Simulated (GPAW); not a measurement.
CsSi2:

```
CELL_PARAMETERS angstrom
6.37157 0.00000 0.00000
-3.18578 5.51794 0.00000
0.00000 0.00000 4.47866
ATOMIC_POSITIONS crystal
Cs 0.00000 0.00000 0.00000
Si 0.66667 0.33333 0.25039
Si 0.66667 0.33333 0.74961
```

The cell was built by a generator and needn't be a form met in nature.

```yaml
Program: GPAW 26.7.0
Task: relaxation of cell and atoms
Functional: LDA
Potentials_or_basis: the program's PAW data sets (release 1.2.1) made for this functional
Cutoff: 600 eV
Basis: pw
k_mesh: 5 × 5 × 6
Occupations: fermi-dirac, width 0.05 eV
Spin: no spin polarisation
```

At the start: pressure -1.4 GPa; volume 52.49 Å³/atom.

Task: How do energy, volume and symmetry change on relaxing?

Result: Over 14 steps the energy falls by 39.9 meV/atom and the volume is 46.71 Å³/atom (-11.0 %); space group P-6m2 (No. 187, to 0.05 Å).

The path:
```tsv
step	energy change (eV)	largest force (eV/Å)	pressure (GPa)	volume (Å³)
1	0.0000	0.1667	-1.40	157.46
2	-0.0139	0.0911	-1.43	156.43
3	0.1017	2.9721	2.31	138.38
4	-0.0725	0.4323	-1.09	150.97
5	-0.0893	0.6441	-0.75	148.33
6	-0.1017	0.7486	-0.20	144.65
7	-0.1088	0.5947	-0.04	143.10
8	-0.1195	0.0005	0.11	140.29
9	-0.1197	0.0476	0.02	140.64
10	-0.1197	0.0549	-0.01	140.72
11	-0.1196	0.0569	-0.02	140.73
12	-0.1196	0.0517	-0.04	140.65
13	-0.1196	0.0335	-0.04	140.42
14	-0.1196	0.0098	-0.02	140.14
```

Final structure:
```
Cs Si
1.0
     6.12287    0.00000    0.00000
    -3.06144    5.30256    0.00000
     0.00000    0.00000    4.31654
Cs Si
1 2
Direct
  0.00000 0.00000 0.00000
  0.66667 0.33333 0.25015
  0.66667 0.33333 0.74985
```

Caveat: the real-space grid changes only in steps as the cell moves.

Time and hardware: the LDA cell relaxation behind this (3 atoms in its input) took 5.7 min on one thread of Arm Neoverse V1. The host was shared with other jobs, which can slow a run.
